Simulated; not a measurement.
# KNb3: a trial structure relaxed

Where does KNb3 go from the start given, BiF3 (D0_3) type (Fm-3m, No. 225)?

Program: an electronic-structure code. Level of theory: DFT PBE, scalar-relativistic, plane waves, PAW. These are calculated values, not measurements.

**1. Starting point**

Symmetry: Fm-3m, No. 225, cubic system. The conventional cell has a = 7.274 Å, b = 7.274 Å, c = 7.274 Å, α = 90.00°, β = 90.00°, γ = 90.00°. Around K (site symmetry m-3m) lie 8 Nb at 3.15 Å. Nb (site symmetry m-3m) is surrounded by 8 Nb at 3.15 Å. Around Nb (site symmetry -43m) lie 4 K at 3.15 Å and 4 Nb at 3.15 Å.

Structure file:

```cif
data_structure
_symmetry_space_group_name_H-M 'P 1'
_symmetry_Int_Tables_number 1
_cell_length_a 5.1437
_cell_length_b 5.1437
_cell_length_c 5.1437
_cell_angle_alpha 60.000
_cell_angle_beta 60.000
_cell_angle_gamma 60.000
_cell_volume 96.23
loop_
_atom_site_label
_atom_site_type_symbol
_atom_site_fract_x
_atom_site_fract_y
_atom_site_fract_z
_atom_site_occupancy
K1 K 0.00000 0.00000 0.00000 1
Nb1 Nb 0.50000 0.50000 0.50000 1
Nb2 Nb 0.25000 0.25000 0.25000 1
Nb3 Nb 0.75000 0.75000 0.75000 1
```

This is candidate A: BiF3 (D0_3) type (Fm-3m, No. 225).

**2. A first look at the start (candidate A)**

Input file input.yaml:

```yaml
crystal:
  lattice:
    - [0.0, 3.6371330842, 3.6371330842]
    - [3.6371330842, 0.0, 3.6371330842]
    - [3.6371330842, 3.6371330842, 0.0]
  atoms:
    - { symbol: K, position: [0.0, 0.0, 0.0] }
    - { symbol: Nb, position: [0.5, 0.5, 0.5] }
    - { symbol: Nb, position: [0.25, 0.25, 0.25] }
    - { symbol: Nb, position: [0.75, 0.75, 0.75] }
basis:
  ecutwfc: 420
kpoints:
  mp_grid: { grid: [4, 4, 4] }
hamiltonian:
  xc: pbe
scf:
  occupations: { method: gaussian, width: 0.1 }
  lower_state_search: "off"
output:
  forces: true
  stress: true
  eigenvalues: true
```

Launch:

```sh
> dft run input.yaml --threads 1 --pin off --max-ram 2560MiB --backend cpu --events-out ev --progress --plain --runs-dir out
```

The log of the run, shortened:

```text
[...]
SCF converged after 6 iterations
Free energy (F): -15188.752698 eV
[...]
E sigma→0 (E₀):  -15188.730654 eV
Entropy (-TS):   -0.044088 eV (-11.022 meV/atom)
Fermi energy:    11.610295 eV
[...]
--- Forces (eV/Å), atoms counted from 1 ---
  atom   1  K     -0.00000000     0.00000000     0.00000000
  atom   2  Nb     0.00000000    -0.00000000    -0.00000000
  atom   3  Nb     0.00000000    -0.00000000     0.00000000
  atom   4  Nb     0.00000000     0.00000000     0.00000000
[...]
--- Stress (GPa, compression-positive) ---
      -10.037635      -0.000000       0.000000
       -0.000000     -10.037635      -0.000000
        0.000000      -0.000000     -10.037635
  P = ⅓ Tr σ = -10.0376 GPa (-100.376 kbar)
--- Band table (eV; the first three rows and the last of 8) ---
[...]
```

Run time: 1.4 s. Hardware: 1 thread of Arm Neoverse V2, shared host; peak memory 0.32 GiB.

Read-out: pressure -10.0 GPa, largest force 0.00 eV/Å, gap on this mesh none (metal). Stress or forces are large, so a loose relaxation on a coarse mesh comes first.

**3. A loose first relaxation (candidate A)**

input.yaml: that of step 2 with these lines changed.

```diff
@@ -23 +23,6 @@
   eigenvalues: true
+relax:
+  adjacent_minimum: "off"
+  f_tol: 0.04
+  max_steps: 70
+  cell: { stress_tol: 0.4 }
```

Launch:

```sh
> dft run input.yaml --threads 1 --pin off --max-ram 2560MiB --backend cpu --events-out ev --progress --plain --runs-dir out
```

The log of the run:

```text
Warning: RAYON_NUM_THREADS=1 ignored (pool sized by the plan → 1); use --threads N
Engine: dft, aarch64-unknown-linux-gnu
Pseudopotentials: kind: paw
Pseudopotential: K, paw, valence charge 9, recommended cutoff 420 eV (normal), K.paw
Pseudopotential: Nb, paw, valence charge 13, recommended cutoff 420 eV (normal), Nb.paw
Functional definition: PBE
  parameter kappa = 0.804
  parameter beta = 0.06672455060314922
  exchange = pbe_x(kappa = kappa, mu = beta*pi^2/3)
  correlation = pbe_c(beta = beta)
Crystal: 4 atoms, lattice volume = 96.229 Å³
Basis set: ecut = 420 eV, 1893 PW (Γ), exchange–correlation on 72×72×72 points (8 copies of the dense FFT grid, shifted against one another)
Bands: 29, of which v1, the nominal top of the filled ones, is band 24 counted from 1 (23 counted from 0)
Symmetry: 48 space group operations
Space group: Fm-3m (ITA 225), of the structure as read, at distance tolerance 4.6e-5 Å
k-points: 8 of 64
Non-local potential: K, projectors of the file, l = 0: 3, l = 1: 2, l = 2: 2
Non-local potential: Nb, projectors of the file, l = 0: 3, l = 1: 2, l = 2: 2, l = 3: 1
PAW form: soft (Blöchl's): semilocal exchange-correlation on the pseudo side does not see the compensation charge
PAW one-centre angular grid: K, 110 points (default); XC on 64 Gauss nodes
PAW one-centre angular grid: Nb, 590 points (default); XC on 64 Gauss nodes
Initial density: superposition of atomic densities (neutral atoms: chi_scale 0, normalization atom), corrected by the library's trained network
Initial wavefunctions: pseudopotential atomic-orbital guess
Functional: x = pbe(κ = 0.804, μ = 0.2195149727645171), c = pbe(β = 0.06672455060314922)
SCF iter   1: F=—  HF=-15188.758631 eV  |F-HF|=—  |Δ(HF+E_count)|=         —  Δρ=5.88e-3  dr2=6.37e-2  ethr=1.77e-3  ⟨swp⟩=5.2  Hψ=971  notcnv=0
preconditioner: auto → none  [insulator: Δε(μ)=0.184 eV  Ē_g=5.561 eV  σ=0.100 eV  W_gap=0.71  n_scr=14 (ndim 8)  ℏωp=17.8 eV  f_vac=0.000  D(μ)=8.62/eV (n_scr^D=112)  ε∞_Penn≈11.2]
SCF iter   2: F=—  HF=-15188.753205 eV  |F-HF|=—  |Δ(HF+E_count)|=   5.43e-3  Δρ=2.65e-3  dr2=9.98e-3  ethr=1.33e-4  ⟨swp⟩=1.1  Hψ=297  notcnv=0
SCF iter   3: F=—  HF=-15188.752595 eV  |F-HF|=—  |Δ(HF+E_count)|=   6.09e-4  Δρ=1.20e-3  dr2=7.06e-4  ethr=2.08e-5  ⟨swp⟩=2.0  Hψ=280  notcnv=0
SCF iter   4: F=—  HF=-15188.752702 eV  |F-HF|=—  |Δ(HF+E_count)|=   1.06e-4  Δρ=2.23e-4  dr2=3.05e-5  ethr=1.47e-6  ⟨swp⟩=2.0  Hψ=294  notcnv=0
SCF iter   5: F=—  HF=-15188.752698 eV  |F-HF|=—  |Δ(HF+E_count)|=   4.06e-6  Δρ=4.19e-5  dr2=5.53e-7  ethr=6.35e-8  ⟨swp⟩=2.0  Hψ=333  notcnv=0
SCF iter   6: F=-15188.752698 eV  HF=-15188.752698 eV  |F-HF|=8.03e-9  |Δ(HF+E_count)|=   4.63e-7  Δρ=7.53e-6  dr2=3.28e-8  ethr=2.08e-10  ⟨swp⟩=5.4  Hψ=1003  notcnv=0
SCF 1 converged in 6 iterations: F = -15188.752698 eV  dr2 = 3.28e-8
relax step   1: F+E_penalty+E_count = -15188.75269816 eV  Δ(F+E_penalty+E_count) = +0.000e0 eV  max|allowed force component| = 1.156e-17 eV/Å  Δτ_max = 0.0000 Å  P = -10.038 GPa  Ω = 96.229 Å³  (6 SCF iters, dr2 threshold 1.00e-7 eV, accepted)
Crystal: 4 atoms, lattice volume = 82.831 Å³
Basis set: ecut = 420 eV, 1639 PW (Γ), exchange–correlation on 72×72×72 points (8 copies of the dense FFT grid, shifted against one another)
Initial density: handed on by an earlier stage of this run
Initial wavefunctions: those handed on with the density
iter 1 solved again at ethr=7.01e-5 eV; its pass at ethr=3.10e-3 eV (dr2=3.37e-2 eV) is discarded
SCF iter   1: F=—  HF=-15189.206151 eV  |F-HF|=—  |Δ(HF+E_count)|=         —  Δρ=6.17e-3  dr2=3.38e-2  ethr=7.01e-5  ⟨swp⟩=1.0  Hψ=1242  notcnv=0
preconditioner: auto → Kerker (q_TF=auto, 2.491 Å⁻¹)  [metal: Δε(μ)=0.029 eV  Ē_g=5.869 eV  σ=0.100 eV  W_gap=0.16  n_scr=14 (ndim 8)  ℏωp=19.1 eV  f_vac=0.000  D(μ)=8.49/eV (n_scr^D=112)]
SCF iter   2: F=—  HF=-15189.205415 eV  |F-HF|=—  |Δ(HF+E_count)|=   7.37e-4  Δρ=3.61e-3  dr2=9.26e-3  ethr=7.01e-5  ⟨swp⟩=1.1  Hψ=233  notcnv=0
SCF iter   3: F=—  HF=-15189.205586 eV  |F-HF|=—  |Δ(HF+E_count)|=   1.72e-4  Δρ=7.84e-4  dr2=5.87e-4  ethr=1.93e-5  ⟨swp⟩=2.1  Hψ=322  notcnv=0
SCF iter   4: F=—  HF=-15189.205543 eV  |F-HF|=—  |Δ(HF+E_count)|=   4.32e-5  Δρ=1.63e-4  dr2=3.28e-5  ethr=1.22e-6  ⟨swp⟩=2.6  Hψ=342  notcnv=0
SCF iter   5: F=—  HF=-15189.205537 eV  |F-HF|=—  |Δ(HF+E_count)|=   6.56e-6  Δρ=3.78e-5  dr2=2.14e-6  ethr=6.83e-8  ⟨swp⟩=2.0  Hψ=310  notcnv=0
SCF iter   6: F=-15189.205536 eV  HF=-15189.205536 eV  |F-HF|=2.03e-8  |Δ(HF+E_count)|=   3.72e-7  Δρ=9.31e-6  dr2=8.19e-8  ethr=8.33e-10  ⟨swp⟩=5.0  Hψ=915  notcnv=0
SCF 2 converged in 6 iterations: F = -15189.205536 eV  dr2 = 8.19e-8
relax step   2: F+E_penalty+E_count = -15189.20553629 eV  Δ(F+E_penalty+E_count) = -4.528e-1 eV  max|allowed force component| = 2.978e-17 eV/Å  Δτ_max = 0.0000 Å  P = +0.652 GPa  Ω = 82.831 Å³  energy of the carried Pulay correction = +1.379e-3 eV  (6 SCF iters, dr2 threshold 4.00e-7 eV, accepted)
Crystal: 4 atoms, lattice volume = 83.540 Å³
iter 1 solved again at ethr=2.03e-7 eV; its pass at ethr=3.10e-3 eV (dr2=9.73e-5 eV) is discarded
SCF iter   1: F=—  HF=-15189.206564 eV  |F-HF|=—  |Δ(HF+E_count)|=         —  Δρ=3.31e-4  dr2=9.32e-5  ethr=2.03e-7  ⟨swp⟩=2.0  Hψ=1192  notcnv=0
preconditioner: auto → Kerker (q_TF=auto, 2.488 Å⁻¹)  [metal: Δε(μ)=0.030 eV  Ē_g=5.869 eV  σ=0.100 eV  W_gap=0.16  n_scr=14 (ndim 8)  ℏωp=19.1 eV  f_vac=0.000  D(μ)=8.69/eV (n_scr^D=112)]
SCF iter   2: F=—  HF=-15189.206563 eV  |F-HF|=—  |Δ(HF+E_count)|=   1.03e-6  Δρ=1.93e-4  dr2=2.73e-5  ethr=1.94e-7  ⟨swp⟩=1.1  Hψ=233  notcnv=0
SCF iter   3: F=—  HF=-15189.206564 eV  |F-HF|=—  |Δ(HF+E_count)|=   1.14e-6  Δρ=4.50e-5  dr2=2.28e-6  ethr=5.69e-8  ⟨swp⟩=2.2  Hψ=328  notcnv=0
iter 4 did not close the SCF: its close was put off for the readings that it lacked (scf_convergence_deferred on its scf_iter line)
SCF iter   4: F=-15189.206564 eV  HF=-15189.206564 eV  |F-HF|=6.57e-8  |Δ(HF+E_count)|=   3.09e-7  Δρ=9.90e-6  dr2=1.19e-7  ethr=4.74e-9  ⟨swp⟩=2.1  Hψ=301  notcnv=0
iter 5 did not close the SCF: its close was put off for the readings that it lacked (scf_convergence_deferred on its scf_iter line)
SCF iter   5: F=-15189.206564 eV  HF=-15189.206564 eV  |F-HF|=5.14e-9  |Δ(HF+E_count)|=   2.79e-8  Δρ=2.49e-6  dr2=9.13e-9  ethr=2.47e-10  ⟨swp⟩=2.0  Hψ=304  notcnv=0
SCF iter   6: F=-15189.206564 eV  HF=-15189.206564 eV  |F-HF|=9.09e-12  |Δ(HF+E_count)|=   1.48e-9  Δρ=4.60e-7  dr2=1.35e-10  ethr=1.90e-11  ⟨swp⟩=1.0  Hψ=588  notcnv=0
SCF 3 converged in 6 iterations: F = -15189.206564 eV  dr2 = 1.35e-10
relax step   3: F+E_penalty+E_count = -15189.20656356 eV  Δ(F+E_penalty+E_count) = -1.027e-3 eV  max|allowed force component| = 2.255e-17 eV/Å  Δτ_max = 0.0000 Å  P = -0.148 GPa  Ω = 83.540 Å³  energy of the carried Pulay correction = +1.301e-3 eV  (6 SCF iters, dr2 threshold 4.00e-7 eV, accepted)
Initial wavefunctions: pseudopotential atomic-orbital guess (no wavefunctions were taken with the density)
iter 1 solved again at ethr=1.00e-8 eV; its pass at ethr=3.10e-3 eV (dr2=4.80e-6 eV) is discarded
SCF iter   1: F=—  HF=-15189.205337 eV  |F-HF|=—  |Δ(HF+E_count)|=         —  Δρ=1.77e-4  dr2=3.25e-6  ethr=1.00e-8  ⟨swp⟩=3.6  Hψ=1639  notcnv=0
preconditioner: auto → Kerker (q_TF=auto, 2.488 Å⁻¹)  [metal: Δε(μ)=0.030 eV  Ē_g=5.867 eV  σ=0.100 eV  W_gap=0.16  n_scr=14 (ndim 8)  ℏωp=19.1 eV  f_vac=0.000  D(μ)=8.68/eV (n_scr^D=112)]
SCF iter   2: F=—  HF=-15189.205339 eV  |F-HF|=—  |Δ(HF+E_count)|=   2.50e-6  Δρ=9.26e-5  dr2=8.47e-7  ethr=6.77e-9  ⟨swp⟩=1.0  Hψ=232  notcnv=0
iter 3 did not close the SCF: its close was put off for the readings that it lacked (scf_convergence_deferred on its scf_iter line)
SCF iter   3: F=-15189.205340 eV  HF=-15189.205340 eV  |F-HF|=3.33e-9  |Δ(HF+E_count)|=   1.10e-6  Δρ=3.86e-6  dr2=2.29e-9  ethr=1.77e-9  ⟨swp⟩=2.0  Hψ=420  notcnv=0
iter 4 did not close the SCF: its close was put off for the readings that it lacked (scf_convergence_deferred on its scf_iter line)
SCF iter   4: F=-15189.205340 eV  HF=-15189.205340 eV  |F-HF|=5.46e-12  |Δ(HF+E_count)|=   3.70e-9  Δρ=8.21e-7  dr2=3.22e-10  ethr=4.77e-12  ⟨swp⟩=2.1  Hψ=420  notcnv=0
iter 5 did not close the SCF: its close was put off for the readings that it lacked (scf_convergence_deferred on its scf_iter line)
SCF iter   5: F=-15189.205340 eV  HF=-15189.205340 eV  |F-HF|=5.46e-12  |Δ(HF+E_count)|=  3.64e-11  Δρ=1.15e-7  dr2=1.77e-11  ethr=1.00e-12  ⟨swp⟩=1.0  Hψ=232  notcnv=0
SCF iter   6: F=-15189.205340 eV  HF=-15189.205340 eV  |F-HF|=0.00e0  |Δ(HF+E_count)|=  1.82e-12  Δρ=4.35e-8  dr2=3.08e-12  ethr=1.00e-12  ⟨swp⟩=1.1  Hψ=497  notcnv=0
SCF 4 converged in 6 iterations: F = -15189.205340 eV  dr2 = 3.08e-12
relax step   4: F+E_penalty+E_count = -15189.20534018 eV  Δ(F+E_penalty+E_count) = +1.223e-3 eV  max|allowed force component| = 2.197e-17 eV/Å  Δτ_max = 0.0000 Å  P = -0.152 GPa  Ω = 83.540 Å³  stress off target by 1.52e-1 GPa  SCF on the basis re-selected at this cell (its energy is not comparable with the rows above)  (6 SCF iters)
basis re-selected at this cell: Δ(F+E_penalty+E_count) = +1.223e-3 eV, ΔP = -0.005 GPa vs the last step (what re-selecting the basis moved, of the pressure what is left beyond the Pulay correction that the steps carried, after the strain that the cell walked since its last selection, with what the two solves' SCF thresholds leave and, on support functions, any second-order correction that the steps lacked; it is no measure of the basis error at this ecutwfc). This SCF's stress stands 1.52e-1 GPa from its target on what of the cell is left free (relax.cell.stress_tol is 4.00e-1 GPa) and its largest allowed force component is 2.20e-17 eV/Å (relax.f_tol is 4.00e-2 eV/Å): within both
SCF converged after 6 iterations
Free energy (F): -15189.205340 eV
Harris-Foulkes:  -15189.205340 eV  (|F-HF|=0.00e0)
Internal energy: -15189.161962 eV  (E = F + TS)
E sigma→0 (E₀):  -15189.183651 eV
Entropy (-TS):   -0.043378 eV (-10.845 meV/atom)
Fermi energy:    13.847963 eV
--- Per-component energies (eV) ---
  E_band       = -383.225126
  E_kinetic    = 1433.764153
  E_local      = -2844.133941  (includes V_loc(G=0)·N_el)
  E_nonlocal   = 377.019436
  E_hartree    = 901.028805
  E_xc         = -658.105705
  E_vxc        = -798.927717  (∫ρ·V_xc dr)
  E_paw        = -10003.054181  (= ΣΔE_a)
  E_vpaw       = -353.004682  (= ΣTr[D̂ρ^β])
  E_aug_tail   = 0.000017  (compensation charges beyond the density's cutoff)
  E_ewald      = -4395.680546
  E_smearing   = -0.043378  (= −TS)
  E_closure    = 0.000000  (closes the sum)
  Σ components = -15189.205340   (vs F -15189.205340, Δ=0.00e0)
--- Forces (eV/Å), atoms counted from 1 ---
  atom   1  K      0.00000000    -0.00000000    -0.00000000
  atom   2  Nb     0.00000000    -0.00000000     0.00000000
  atom   3  Nb    -0.00000000    -0.00000000    -0.00000000
  atom   4  Nb     0.00000000     0.00000000     0.00000000
  max |Σ_I F_I| component: 1.39e-17 eV/Å
--- Stress (GPa, compression-positive) ---
       -0.152416      -0.000000      -0.000000
       -0.000000      -0.152416      -0.000000
       -0.000000      -0.000000      -0.152416
  P = ⅓ Tr σ = -0.1524 GPa (-1.524 kbar)
--- Band table (eV; the first three rows and the last of 8) ---
  k-point 0: bands = ["-41.0345", "-40.9933", "-40.4768", "-17.1390", "-17.1390", "-17.1390", "-17.1003", "-17.1003", "-17.1003", "-16.4873", "-16.4873", "-16.4873", "-16.1442", "0.0922", "0.0922", "0.0922", "8.9053", "11.1782", "11.1782", "13.1731", "13.1731", "13.1731", "13.2449", "13.2449", "13.2449", "15.4572", "15.4572", "15.4572", "16.6722"]
  k-point 1: bands = ["-41.0258", "-40.9975", "-40.4815", "-17.1858", "-17.1647", "-17.1647", "-17.0875", "-17.0875", "-17.0762", "-16.5109", "-16.4743", "-16.4743", "-16.0950", "0.0625", "0.0934", "0.0934", "9.7373", "11.7073", "11.7073", "12.4172", "12.8807", "12.8807", "13.3088", "13.4403", "13.4403", "14.8548", "14.8548", "15.2881", "16.5137"]
  k-point 2: bands = ["-41.0109", "-41.0078", "-40.4864", "-17.2131", "-17.1826", "-17.1826", "-17.0822", "-17.0822", "-17.0817", "-16.5028", "-16.4616", "-16.4616", "-16.0678", "0.0391", "0.0950", "0.0950", "11.2482", "12.0129", "12.5465", "12.5465", "12.6391", "13.0931", "13.0931", "13.0949", "13.0949", "13.9571", "13.9571", "14.0131", "16.4493"]
  k-point 7: bands = ["-41.0077", "-41.0077", "-40.4898", "-17.3501", "-17.1629", "-17.1579", "-17.1579", "-16.9992", "-16.9984", "-16.4919", "-16.4919", "-16.4545", "-16.0508", "0.0721", "0.0721", "0.1102", "11.4101", "11.4979", "11.4979", "12.1552", "13.0352", "13.3873", "13.3873", "13.8450", "13.8450", "14.1485", "14.6174", "14.7424", "16.4543"]
--- Relaxed structure (3 steps of the walk, 3 accepted, 1 SCFs on fresh bases) ---
  F+E_penalty+E_count = -15189.20534018 eV   max|allowed force component| = 2.197e-17 eV/Å   (the final SCF, on the basis selected at the relaxed cell)
  cell:  # Å, volume = 83.5395 Å³
    - [3.8215290246716945e-35, 3.469663329670644, 3.469663329670644]
    - [3.469663329670644, -3.948913325494083e-34, 3.469663329670644]
    - [3.469663329670644, 3.469663329670644, 1.2738430082238982e-34]
  atoms:
    - { symbol: K, position: [1.2870044828453356e-33, -1.3326651276552852e-33, -6.0793813217233605e-34] }
    - { symbol: Nb, position: [0.5, 0.5, 0.5] }
    - { symbol: Nb, position: [0.25, 0.25, 0.25] }
    - { symbol: Nb, position: [0.7500000000000001, 0.7500000000000001, 0.7500000000000001] }
```

It took 5.9 s on 1 thread of Arm Neoverse V2, shared host; peak memory 0.33 GiB.

The steps of the relaxation:

```csv
step,energy from step 1 (eV/cell),largest force component (eV/Å),pressure (GPa),volume (Å³)
1,0.0000,0.0000,-10.04,96.23
2,-0.4528,0.0000,0.65,82.83
3,-0.4539,0.0000,-0.15,83.54
4,-0.4526,0.0000,-0.15,83.54
```

Step 1 is the start. Step 4 repeats the geometry before it on a plane-wave basis chosen anew for that cell, so its energy need not be comparable with the rows above.

Lengths and angles in the start's conventional setting:

|  | before | after | change |
| --- | --- | --- | --- |
| a (Å) | 7.274 | 6.939 | -4.6 % |
| b (Å) | 7.274 | 6.939 | -4.6 % |
| c (Å) | 7.274 | 6.939 | -4.6 % |
| volume (Å³/atom) | 24.06 | 20.88 | -13.2 % |
| shortest distance (Å) | 3.150 | 3.005 | -4.6 % |
| space group (0.01 Å) | Fm-3m | Fm-3m | same |

Forces and stress were held to the start's 48 operations: a distortion of lower symmetry was not tested.

[end of part 1 of 3]
